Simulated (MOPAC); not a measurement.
# PM6-D3H4(4 orbitals) (COSMO water, active occupied 3, ci CI, electric field (-0.2, -0.2, -0.5) V/angstrom, root 1) run of C2H10Mg2N2 ((MeMg-mu-NH2)2)

We compute a geometry optimisation of C2H10Mg2N2 ((MeMg-mu-NH2)2). 

Program for the calculation: MOPAC 23.2.5.

11 further runs of the same task are left out: 4 that didn't finish, 7 set aside as unsound or not needed.

## Step 1: The system as given

The species is C2H10Mg2N2 (16 atoms), meant as a singlet with charge 0. All atoms were displaced at random from a relaxed shape. The run starts from this shape.

Bond lengths: Mg1–C2 2.195 Å, Mg1–N3 2.117 Å, N3–Mg4 2.092 Å, Mg4–C5 2.365 Å, Mg1–N6 2.029 Å, Mg4–N6 1.902 Å, C2–H7 1.044 Å, C2–H8 1.081 Å, C2–H9 1.172 Å, N3–H10 0.955 Å, N3–H11 1.028 Å, C5–H13 1.042 Å, C5–H14 0.906 Å, N6–H15 0.812 Å, N6–H16 0.886 Å. Some angles: C2–Mg1–N3 107.2°, C2–Mg1–N6 118.6°, N3–Mg1–N6 98.5°, Mg1–N3–Mg4 75.1°, N3–Mg4–C5 116.7°, N3–Mg4–N6 103.7°, C5–Mg4–N6 114.6°, Mg1–N6–Mg4 81.4°, Mg1–C2–H7 109.4°, Mg1–C2–H8 111.5°. A long bond or contact: C5–H12 1.286 Å.

## Step 2: A structure relaxation at PM6-D3H4(4 orbitals) (COSMO water, active occupied 3, ci CI, electric field (-0.2, -0.2, -0.5) V/angstrom, root 1)

mol.xyz reads:

```xyz
16
C2H10Mg2N2 charge 0
Mg     0.769370     0.601329    -1.338043
C      1.013633    -1.298075    -2.410021
N      1.628949     0.350993     0.580637
Mg    -0.238577     1.223189     0.935757
C     -1.510701     0.322786     2.713915
N     -1.093949     1.159239    -0.761847
H      0.412906    -2.027018    -1.964357
H      0.739205    -1.204107    -3.451894
H      2.070493    -1.798374    -2.329443
H      1.680846    -0.470241     1.066252
H      2.395286     1.007947     0.773584
H     -1.150703    -0.901992     2.873179
H     -2.499331     0.135715     2.441929
H     -1.550113     0.747059     3.513940
H     -1.478849     0.461954    -0.918222
H     -1.154381     1.922154    -1.208574
```

c2h10mg2n2.mop reads:

```
PM6-D3H4 CHARGE=0 FIELD=(-0.2,-0.2,-0.5) CYCLES=200 MECI LBFGS C.I.=(4,3) SINGLET EPS=78.4 GNORM=0.05 THREADS=1 AUX(PRECISION=6)
C2H10Mg2N2 charge 0

Mg   0.000000  1    0.000000  1    0.000000  1     0   0   0
C    2.194661  1    0.000000  1    0.000000  1     1   0   0
N    2.117281  1  107.164633  1    0.000000  1     1   2   0
Mg   2.091528  1   75.051901  1  227.861689  1     3   1   2
C    2.364502  1  116.697197  1  136.293747  1     4   3   1
N    1.902002  1  103.650135  1    9.293526  1     4   3   1
H    1.044436  1  109.365700  1   68.282282  1     2   1   3
H    1.081499  1  111.537620  1  188.941931  1     2   1   3
H    1.172069  1  115.861912  1  314.964948  1     2   1   3
H    0.955479  1  125.749527  1  330.377511  1     3   1   2
H    1.027662  1  113.409687  1  120.477981  1     3   1   2
H    1.286485  1  107.763098  1  333.728303  1     5   4   3
H    1.042287  1  112.483546  1  227.661733  1     5   4   3
H    0.906422  1  120.590520  1  101.645723  1     5   4   3
H    0.811670  1  114.462676  1   85.768752  1     6   4   3
H    0.886147  1  116.850898  1  254.771608  1     6   4   3
```

On the command line:

```console
$ obabel mol.xyz -omopin -xk "PM6-D3H4 CHARGE=0 FIELD=(-0.2,-0.2,-0.5) CYCLES=200 MECI LBFGS C.I.=(4,3) SINGLET EPS=78.4 GNORM=0.05 THREADS=1 AUX(PRECISION=6)" -O c2h10mg2n2.mop
$ mopac c2h10mg2n2.mop
```

c2h10mg2n2.out:

```text
MOPAC v23.2.5
PM6-D3H4 CALCULATION RESULTS

 *  PM6-D3H4   - CORRECT DISPERSION AND HYDROGEN BOND TERMS USING THE D3H4 METHOD
 *  SINGLET    - SPIN STATE DEFINED AS A SINGLET
 *  FIELD      - AN EXTERNAL ELECTRIC FIELD IS TO BE USED
 *
 *
 *
 *                 CHARGE ON SYSTEM = 0
 *
 *
 *
 *  C.I.=(N,M) - 3 DOUBLY FILLED LEVELS USED IN A C.I. INVOLVING 4 M.O.'S
 *  EPS=78.4   - USE COSMO IMPLICIT SOLVATION MODEL
 *  LBFGS      - USE THE LBFGS GEOMETRY OPTIMIZER
 *  THREADS=1  - MULTI-THREADING NOT USED
 *  CYCLES=    - DO A MAXIMUM OF 200 STEPS
 *  GNORM      - EXIT WHEN GRADIENT NORM DROPS BELOW 0.050
 *  AUX        - OUTPUT AUXILIARY INFORMATION
 *  MECI       - M.E.C.I. WORKING TO BE PRINTED
PM6-D3H4 CHARGE=0 FIELD=(-0.2,-0.2,-0.5) CYCLES=200 MECI LBFGS C.I.=(4,3) SINGLET EPS=78.4 GNORM=0.05 THREADS=1 AUX(PRECISION=6)
 C2H10Mg2N2 charge 0

  ATOM    CHEMICAL      BOND LENGTH      BOND ANGLE     TWIST ANGLE
 NUMBER    SYMBOL       (ANGSTROMS)      (DEGREES)       (DEGREES)
   (I)                     NA:I           NB:NA:I       NC:NB:NA:I       NA    NB    NC
     1      Mg          0.00000000  *    0.0000000  *    0.0000000  *     0     0     0
     2       C          2.19466100  *    0.0000000  *    0.0000000  *     1     0     0
     3       N          2.11728100  *  107.1646330  *    0.0000000  *     1     2     0
     4      Mg          2.09152800  *   75.0519010  * -132.1383110  *     3     1     2
     5       C          2.36450200  *  116.6971970  *  136.2937470  *     4     3     1
     6       N          1.90200200  *  103.6501350  *    9.2935260  *     4     3     1
[... 8 lines of this table left out ...]
    15       H          0.81167000  *  114.4626760  *   85.7687520  *     6     4     3
    16       H          0.88614700  *  116.8508980  * -105.2283920  *     6     4     3

          CARTESIAN COORDINATES

    NO.       ATOM           X           Y           Z

     1        Mg          0.0000      0.0000      0.0000
     2         C          2.1947      0.0000      0.0000
     3         N         -0.6248      2.0230      0.0000
     4        Mg         -1.7610      1.1074      1.4984
     5         C         -1.9919      2.2935      3.5309
     6         N         -0.9717     -0.6144      1.6714
[... 8 lines of this table left out ...]
    15         H         -0.3347     -0.6432      2.1736
    16         H         -1.4205     -1.2968      1.3277

           Empirical Formula: C2 H10 N2 Mg2  =    16 atoms

      MOLECULAR POINT GROUP   :   C1

 SINGLET STATE CALCULATION

      RHF CALCULATION, NO. OF DOUBLY OCCUPIED LEVELS = 16

          Geometry optimization using L-BFGS

          THE ELECTRIC FIELD IS  -0.20000  -0.20000  -0.50000 VOLTS/ANGSTROM

 CYCLE:     1 TIME:   0.070 TIME LEFT:  2.00D  GRAD.:   332.749 HEAT:  88.61508
 CYCLE:     2 TIME:   0.059 TIME LEFT:  2.00D  GRAD.:   328.382 HEAT:  87.51957
 CYCLE:     3 TIME:   0.059 TIME LEFT:  2.00D  GRAD.:   100.022 HEAT:  21.88497
 CYCLE:     4 TIME:   0.059 TIME LEFT:  2.00D  GRAD.:   328.385 HEAT:  87.51857
 CYCLE:     5 TIME:   0.059 TIME LEFT:  2.00D  GRAD.:   205.182 HEAT:  49.47120
 CYCLE:     6 TIME:   0.059 TIME LEFT:  2.00D  GRAD.:   157.947 HEAT:  21.63936
 CYCLE:     7 TIME:   0.059 TIME LEFT:  2.00D  GRAD.:   113.501 HEAT:  10.80770
 CYCLE:     8 TIME:   0.059 TIME LEFT:  2.00D  GRAD.:   104.020 HEAT:  8.877509
 CYCLE:     9 TIME:   0.055 TIME LEFT:  2.00D  GRAD.:    71.826 HEAT:  5.218048
 CYCLE:    10 TIME:   0.059 TIME LEFT:  2.00D  GRAD.:    59.131 HEAT:  2.948887
 CYCLE:    11 TIME:   0.055 TIME LEFT:  2.00D  GRAD.:    39.692 HEAT:  1.216705
 CYCLE:    12 TIME:   0.059 TIME LEFT:  2.00D  GRAD.:    43.932 HEAT:-0.6372340
 CYCLE:    13 TIME:   0.055 TIME LEFT:  2.00D  GRAD.:    32.247 HEAT: -2.955042
 CYCLE:    14 TIME:   0.059 TIME LEFT:  2.00D  GRAD.:    39.114 HEAT: -5.838021
 CYCLE:    15 TIME:   0.059 TIME LEFT:  2.00D  GRAD.:    38.341 HEAT: -7.619118
 CYCLE:    16 TIME:   0.059 TIME LEFT:  2.00D  GRAD.:    32.613 HEAT: -9.023885
 CYCLE:    17 TIME:   0.059 TIME LEFT:  2.00D  GRAD.:    27.396 HEAT: -11.35098
 CYCLE:    18 TIME:   0.055 TIME LEFT:  2.00D  GRAD.:    25.469 HEAT: -14.48832
 CYCLE:    19 TIME:   0.059 TIME LEFT:  2.00D  GRAD.:    62.995 HEAT: -14.15046
 CYCLE:    20 TIME:   0.059 TIME LEFT:  2.00D  GRAD.:    10.316 HEAT: -16.47203
 CYCLE:    21 TIME:   0.055 TIME LEFT:  2.00D  GRAD.:     8.134 HEAT: -16.64011
 CYCLE:    22 TIME:   0.059 TIME LEFT:  2.00D  GRAD.:     9.590 HEAT: -16.99869
 CYCLE:    23 TIME:   0.055 TIME LEFT:  2.00D  GRAD.:    12.759 HEAT: -17.51938
 CYCLE:    24 TIME:   0.059 TIME LEFT:  2.00D  GRAD.:    14.576 HEAT: -18.59709
 CYCLE:    25 TIME:   0.055 TIME LEFT:  2.00D  GRAD.:    25.890 HEAT: -19.62601
 CYCLE:    26 TIME:   0.059 TIME LEFT:  2.00D  GRAD.:    15.126 HEAT: -20.70544
 CYCLE:    27 TIME:   0.055 TIME LEFT:  2.00D  GRAD.:    16.473 HEAT: -21.27697
 CYCLE:    28 TIME:   0.055 TIME LEFT:  2.00D  GRAD.:    21.513 HEAT: -22.46714
 CYCLE:    29 TIME:   0.059 TIME LEFT:  2.00D  GRAD.:    21.678 HEAT: -23.83248
 CYCLE:    30 TIME:   0.055 TIME LEFT:  2.00D  GRAD.:    29.378 HEAT: -24.49211
 CYCLE:    31 TIME:   0.055 TIME LEFT:  2.00D  GRAD.:    19.219 HEAT: -25.21447
 CYCLE:    32 TIME:   0.059 TIME LEFT:  2.00D  GRAD.:     9.889 HEAT: -25.48233
 CYCLE:    33 TIME:   0.055 TIME LEFT:  2.00D  GRAD.:     7.085 HEAT: -25.47428
 CYCLE:    34 TIME:   0.055 TIME LEFT:  2.00D  GRAD.:     8.344 HEAT: -25.50731
 CYCLE:    35 TIME:   0.059 TIME LEFT:  2.00D  GRAD.:    10.172 HEAT: -25.64171
 CYCLE:    36 TIME:   0.055 TIME LEFT:  2.00D  GRAD.:     9.651 HEAT: -25.82296
 CYCLE:    37 TIME:   0.055 TIME LEFT:  2.00D  GRAD.:     8.176 HEAT: -26.03814
 CYCLE:    38 TIME:   0.055 TIME LEFT:  2.00D  GRAD.:     6.823 HEAT: -26.13658
 CYCLE:    39 TIME:   0.055 TIME LEFT:  2.00D  GRAD.:     4.060 HEAT: -26.19721
 CYCLE:    40 TIME:   0.055 TIME LEFT:  2.00D  GRAD.:     1.809 HEAT: -26.19013
 CYCLE:    41 TIME:   0.059 TIME LEFT:  2.00D  GRAD.:     1.669 HEAT: -26.20231
 CYCLE:    42 TIME:   0.055 TIME LEFT:  2.00D  GRAD.:     1.581 HEAT: -26.23587
 CYCLE:    43 TIME:   0.055 TIME LEFT:  2.00D  GRAD.:     3.868 HEAT: -26.24114
 CYCLE:    44 TIME:   0.055 TIME LEFT:  2.00D  GRAD.:     0.785 HEAT: -26.25021
 CYCLE:    45 TIME:   0.055 TIME LEFT:  2.00D  GRAD.:     0.505 HEAT: -26.24806
 CYCLE:    46 TIME:   0.055 TIME LEFT:  2.00D  GRAD.:     0.589 HEAT: -26.23700
 CYCLE:    47 TIME:   0.055 TIME LEFT:  2.00D  GRAD.:     0.553 HEAT: -26.23719
 CYCLE:    48 TIME:   0.055 TIME LEFT:  2.00D  GRAD.:     1.278 HEAT: -26.24071
 CYCLE:    49 TIME:   0.055 TIME LEFT:  2.00D  GRAD.:     0.364 HEAT: -26.24010
 CYCLE:    50 TIME:   0.055 TIME LEFT:  2.00D  GRAD.:     0.329 HEAT: -26.24240
 CYCLE:    51 TIME:   0.055 TIME LEFT:  2.00D  GRAD.:     0.594 HEAT: -26.25328
 CYCLE:    52 TIME:   0.059 TIME LEFT:  2.00D  GRAD.:     0.828 HEAT: -26.28934
 CYCLE:    53 TIME:   0.055 TIME LEFT:  2.00D  GRAD.:     1.011 HEAT: -26.28073
 CYCLE:    54 TIME:   0.055 TIME LEFT:  2.00D  GRAD.:     0.396 HEAT: -26.28577
 CYCLE:    55 TIME:   0.055 TIME LEFT:  2.00D  GRAD.:     0.265 HEAT: -26.27884
 CYCLE:    56 TIME:   0.055 TIME LEFT:  2.00D  GRAD.:     0.157 HEAT: -26.28192
 CYCLE:    57 TIME:   0.055 TIME LEFT:  2.00D  GRAD.:     0.388 HEAT: -26.28193
 CYCLE:    58 TIME:   0.055 TIME LEFT:  2.00D  GRAD.:     0.154 HEAT: -26.28256
 CYCLE:    59 TIME:   0.055 TIME LEFT:  2.00D  GRAD.:     0.323 HEAT: -26.28295
 CYCLE:    60 TIME:   0.055 TIME LEFT:  2.00D  GRAD.:     0.158 HEAT: -26.28157
 CYCLE:    61 TIME:   0.055 TIME LEFT:  2.00D  GRAD.:     0.338 HEAT: -26.27711
 CYCLE:    62 TIME:   0.055 TIME LEFT:  2.00D  GRAD.:     0.062 HEAT: -26.28074
 CYCLE:    63 TIME:   0.055 TIME LEFT:  2.00D  GRAD.:     0.278 HEAT: -26.27997
 CYCLE:    64 TIME:   0.055 TIME LEFT:  2.00D  GRAD.:     0.152 HEAT: -26.28073
 CYCLE:    65 TIME:   0.055 TIME LEFT:  2.00D  GRAD.:     0.367 HEAT: -26.27556
 CYCLE:    66 TIME:   0.059 TIME LEFT:  2.00D  GRAD.:     0.054 HEAT: -26.27995
 CYCLE:    67 TIME:   0.055 TIME LEFT:  2.00D  GRAD.:     0.467 HEAT: -26.28514
 CYCLE:    68 TIME:   0.055 TIME LEFT:  2.00D  GRAD.:     0.164 HEAT: -26.28177
 CYCLE:    69 TIME:   0.055 TIME LEFT:  2.00D  GRAD.:     0.410 HEAT: -26.27405
 CYCLE:    70 TIME:   0.055 TIME LEFT:  2.00D  GRAD.:     0.150 HEAT: -26.28151
 CYCLE:    71 TIME:   0.055 TIME LEFT:  2.00D  GRAD.:     0.348 HEAT: -26.28520
 CYCLE:    72 TIME:   0.055 TIME LEFT:  2.00D  GRAD.:     0.135 HEAT: -26.28071

           HEAT OF FORMATION IS ESSENTIALLY STATIONARY

          CURRENT BEST VALUE OF HEAT OF FORMATION =    -26.289341

 PM6-D3H4 CHARGE=0 FIELD=(-0.2,-0.2,-0.5) CYCLES=200 MECI LBFGS C.I.=(4,3) SINGLET EPS=78.4 GNORM=0.05 THREADS=1 AUX(PRECISION=6)
 C2H10Mg2N2 charge 0

 Mg    -0.00007139 +1   -0.0001099 +1    0.0001518 +1     0     0     0
  C     2.09160750 +1    0.0000000 +1    0.0000000 +1     1     0     0
  N     2.05835011 +1  140.3911866 +1    0.0000000 +1     1     2     0
 Mg     2.01326927 +1   84.3436022 +1  147.7751247 +1     3     1     2
  C     2.14160016 +1  139.5167183 +1 -143.9841261 +1     4     3     1
  N     2.03168269 +1   94.2882070 +1   21.1926805 +1     4     3     1
[... 8 lines of this table left out ...]
  H     1.02299731 +1  115.8892693 +1   90.0259629 +1     6     4     3
  H     1.01714679 +1  119.0897290 +1 -136.1590232 +1     6     4     3

 -------------------------------------------------------------------------------
 PM6-D3H4 CHARGE=0 FIELD=(-0.2,-0.2,-0.5) CYCLES=200 MECI LBFGS C.I.=(4,3) SINGLET EPS=78.4 GNORM=0.05 THREADS=1 AUX(PRECISION=6)
 C2H10Mg2N2 charge 0

     HERBERTS TEST WAS SATISFIED IN BFGS
     SCF FIELD WAS ACHIEVED

                              PM6-D3H4 CALCULATION

          FINAL HEAT OF FORMATION =        -26.28934 KCAL/MOL =    -109.99460 KJ/MOL
          VAN DER WAALS AREA      =        168.32 SQUARE ANGSTROMS

          DIELECTRIC ENERGY       =         -0.44610 EV
          COSMO AREA              =        168.32 SQUARE ANGSTROMS
          COSMO VOLUME            =        152.38 CUBIC ANGSTROMS

          GRADIENT NORM           =          0.82837          =       0.20709 PER ATOM
          IONIZATION POTENTIAL    =          8.576812 EV          STATE:   1 SINGLET A
          HOMO LUMO ENERGIES (EV) =         -8.577  0.192
          NO. OF FILLED LEVELS    =         16
          MOLECULAR WEIGHT        =        110.7244         POINT GROUP:  C1

          MOLECULAR DIMENSIONS (Angstroms)

            Atom       Atom       Distance
            H    13    H     7     7.80182
            H    16    H    11     4.49242
            H     9    H    10     3.22749

          SCF CALCULATIONS        =         75

          WALL-CLOCK TIME         =      4.117 SECONDS
          COMPUTATION TIME        =      4.114 SECONDS

  ATOM    CHEMICAL      BOND LENGTH      BOND ANGLE     TWIST ANGLE
 NUMBER    SYMBOL       (ANGSTROMS)      (DEGREES)       (DEGREES)
   (I)                     NA:I           NB:NA:I       NC:NB:NA:I       NA    NB    NC
     1      Mg         -0.00007139  *   -0.0001099  *    0.0001518  *     0     0     0
     2       C          2.09160750  *    0.0000000  *    0.0000000  *     1     0     0
     3       N          2.05835011  *  140.3911866  *    0.0000000  *     1     2     0
     4      Mg          2.01326927  *   84.3436022  *  147.7751247  *     3     1     2
     5       C          2.14160016  *  139.5167183  * -143.9841261  *     4     3     1
     6       N          2.03168269  *   94.2882070  *   21.1926805  *     4     3     1
[... 8 lines of this table left out ...]
    15       H          1.02299731  *  115.8892693  *   90.0259629  *     6     4     3
    16       H          1.01714679  *  119.0897290  * -136.1590232  *     6     4     3

                             CARTESIAN COORDINATES

   1   Mg       -0.000071387    -0.000109924     0.000151806
   2    C        2.091536114    -0.000109924     0.000151806
   3    N       -1.585855564     1.312175761     0.000151806
   4   Mg       -2.513522589    -0.120076315    -1.068183836
   5    C       -3.908121736    -0.301753581    -2.683280686
   6    N       -1.283889974    -1.606133962    -0.429927731
[... 8 lines of this table left out ...]
  15    H       -1.578239234    -2.095935471     0.418586549
  16    H       -0.932303869    -2.281124524    -1.104733295

           Empirical Formula: C2 H10 N2 Mg2  =    16 atoms

      MOLECULAR POINT GROUP   :   C1

                  EIGENVALUES
 -30.54166 -28.28594 -24.71073 -22.62740 -15.94387 -15.29215 -15.13251 -14.99463
 -14.86089 -12.77932 -12.42586 -11.70470 -11.46435 -10.12051  -9.63599  -8.57681
   0.19173   2.22326   3.12803   3.17103   3.43869   4.20733   4.28530   4.86372
   4.93831   5.00442   5.74384   5.99032   6.72542   7.02218   7.13633   7.16626
   7.73987   8.20419

              NET ATOMIC CHARGES AND DIPOLE CONTRIBUTIONS

  ATOM NO.   TYPE          CHARGE      No. of ELECS.   s-Pop       p-Pop
    1         Mg           0.683814        1.3162     0.86152     0.45467
    2          C          -0.745235        4.7452     1.09770     3.64753
    3          N          -0.730819        5.7308     1.56750     4.16332
    4         Mg           0.723339        1.2767     0.81104     0.46562
    5          C          -0.893673        4.8937     1.08980     3.80387
    6          N          -0.800967        5.8010     1.59300     4.20797
[... 8 lines of this table left out ...]
   15          H           0.228140        0.7719     0.77186
   16          H           0.188139        0.8119     0.81186
 DIPOLE           X         Y         Z       TOTAL
 POINT-CHG.     1.893     1.749     4.174     4.906
 HYBRID        -0.752    -0.183     0.453     0.897
 SUM            1.141     1.565     4.627     5.016

          ATOMIC ORBITAL ELECTRON POPULATIONS

     Atom    s        px        py        pz
    1 Mg   0.86152   0.28499   0.15540   0.01428
    2  C   1.09770   1.29960   1.15191   1.19602
    3  N   1.56750   1.59574   1.28426   1.28332
    4 Mg   0.81104   0.12571   0.21301   0.12689
    5  C   1.08980   1.30541   1.15565   1.34281
    6  N   1.59300   1.62694   1.32751   1.25352
    7  H   0.81273
    8  H   0.86260
    9  H   0.85990
   10  H   0.75211
   11  H   0.77821
   12  H   0.84918
   13  H   0.86599
   14  H   0.87202
   15  H   0.77186
   16  H   0.81186

          MULTI-ELECTRON CONFIGURATION INTERACTION CALCULATION

          COMPONENT OF SPIN  =  0.0

           NO OF CONFIGURATIONS CONSIDERED = 16

 CONFIGURATIONS CONSIDERED IN C.I.
 M.O. NUMBER :        14  15  16  17
          ENERGY

              1        1   1   1   0
          0.0000       1   1   1   0

              2        1   1   1   0
          4.8137       1   1   0   1

              3        1   1   1   0
          4.6948       1   0   1   1

              4        1   1   1   0
          5.4065       0   1   1   1

              5        1   1   0   1
          4.8137       1   1   1   0

              6        1   1   0   1
         13.2356       1   1   0   1

              7        1   1   0   1
         10.4521       1   0   1   1

              8        1   1   0   1
         10.1361       0   1   1   1

              9        1   0   1   1
          4.6948       1   1   1   0

             10        1   0   1   1
         10.4521       1   1   0   1

             11        1   0   1   1
         12.1187       1   0   1   1

             12        1   0   1   1
          9.9909       0   1   1   1

             13        0   1   1   1
          5.4065       1   1   1   0

             14        0   1   1   1
         10.1361       1   1   0   1

             15        0   1   1   1
          9.9909       1   0   1   1

             16        0   1   1   1
         11.4977       0   1   1   1

  STATE       ENERGY (EV)        Q.N.  SPIN   SYMMETRY              POLARIZATION
         ABSOLUTE     RELATIVE                                X           Y           Z

    1+   -0.038913    0.000000     1+  SINGLET     A
    2     4.035682    4.074594     1   TRIPLET     A
    3     4.356972    4.395885     2   TRIPLET     A
    4     4.617148    4.656061     2   SINGLET     A         0.2278      0.0000      0.0440
    5     4.712943    4.751856     3   SINGLET     A         0.8402      0.0038      0.1747
    6     4.986258    5.025171     3   TRIPLET     A
[... 8 lines of this table left out ...]
   15    12.577992   12.616904     9   SINGLET     A         0.0017      0.0000      0.0003
   16    13.559523   13.598436    10   SINGLET     A         0.0156      0.0000      0.0000
           The "+" symbol indicates the root used.

 *                    *
 * JOB ENDED NORMALLY *
 *                    *

 TOTAL JOB TIME:             4.12 SECONDS

 == MOPAC DONE ==
```

Wall time 4.5 s (1 thread of Arm Neoverse N1, shared host).

The path in brief:

| step | energy from the first frame kept (eV) |
| --- | --- |
| 0 | 0.0000 |
| 3 | -0.0475 |
| 6 | -3.3740 |
| 9 | -3.7148 |
| 12 | -3.9709 |
| 15 | -4.2340 |
| 18 | -4.4563 |
| 21 | -4.5798 |
| 24 | -4.6938 |
| 27 | -4.8170 |
| 30 | -4.9361 |
| 33 | -4.9488 |
| 36 | -4.9718 |
| 39 | -4.9784 |
| 42 | -4.9806 |
| 45 | -4.9805 |
| 48 | -4.9806 |
| 51 | -4.9827 |
| 54 | -4.9823 |
| 57 | -4.9824 |
| 60 | -4.9822 |
| 63 | -4.9824 |
| 66 | -4.9825 |
| 69 | -4.9824 |
| 71 | -4.9824 |

After the run. Bond lengths: Mg1–C2 2.092 Å, Mg1–N3 2.058 Å, N3–Mg4 2.013 Å, Mg4–C5 2.142 Å, Mg1–N6 2.101 Å, Mg4–N6 2.032 Å, C2–H7 1.101 Å, C2–H8 1.091 Å, C2–H9 1.091 Å, N3–H10 1.027 Å, N3–H11 1.022 Å, C5–H12 1.086 Å, C5–H13 1.083 Å, C5–H14 1.082 Å, N6–H15 1.023 Å, N6–H16 1.017 Å. Some angles: C2–Mg1–N3 140.4°, C2–Mg1–N6 127.7°, N3–Mg1–N6 91.0°, Mg1–N3–Mg4 84.3°, N3–Mg4–C5 139.5°, N3–Mg4–N6 94.3°, C5–Mg4–N6 124.7°, Mg1–N6–Mg4 82.8°, Mg1–C2–H7 105.5°, Mg1–C2–H8 107.8°.

The roots found:

| excited state | energy (eV) | label |
| --- | --- | --- |
| 1 | 4.075 | triplet |
| 2 | 4.396 | triplet |
| 3 | 4.656 | singlet |
| 4 | 4.752 | singlet |
| 5 | 5.025 | triplet |
| 6 | 5.928 | singlet |
| 7 | 8.498 | triplet |
| 8 | 8.693 | singlet |
| 9 | 9.037 | triplet |
| 10 | 10.011 | triplet |
| 11 | 10.461 | singlet |
| 12 | 10.948 | singlet |
| 13 | 11.318 | singlet |
| 14 | 12.617 | singlet |
| 15 | 13.598 | singlet |

## Step 3: Outcome

Level: PM6-D3H4(4 orbitals) (COSMO water, active occupied 3, ci CI, electric field (-0.2, -0.2, -0.5) V/angstrom, root 1).

| quantity | value |
| --- | --- |
| dipole moment | 5.02 D |
| HOMO–LUMO gap | 8.77 eV |
| heat of formation | -26.3 kcal/mol |
| lowest excitation energy within this active space | 4.07 eV |

What this shows: At the final geometry: Bond lengths: Mg1–C2 2.092 Å, Mg1–N3 2.058 Å, N3–Mg4 2.013 Å, Mg4–C5 2.142 Å, Mg1–N6 2.101 Å, Mg4–N6 2.032 Å, C2–H7 1.101 Å, C2–H8 1.091 Å, C2–H9 1.091 Å, N3–H10 1.027 Å, N3–H11 1.022 Å, C5–H12 1.086 Å, C5–H13 1.083 Å, C5–H14 1.082 Å, N6–H15 1.023 Å, N6–H16 1.017 Å. Some angles: C2–Mg1–N3 140.4°, C2–Mg1–N6 127.7°, N3–Mg1–N6 91.0°, Mg1–N3–Mg4 84.3°, N3–Mg4–C5 139.5°, N3–Mg4–N6 94.3°, C5–Mg4–N6 124.7°, Mg1–N6–Mg4 82.8°, Mg1–C2–H7 105.5°, Mg1–C2–H8 107.8°. The optimisation stopped short of its gradient threshold. The optimisation took 71 steps and changed the energy by -4.982 eV.
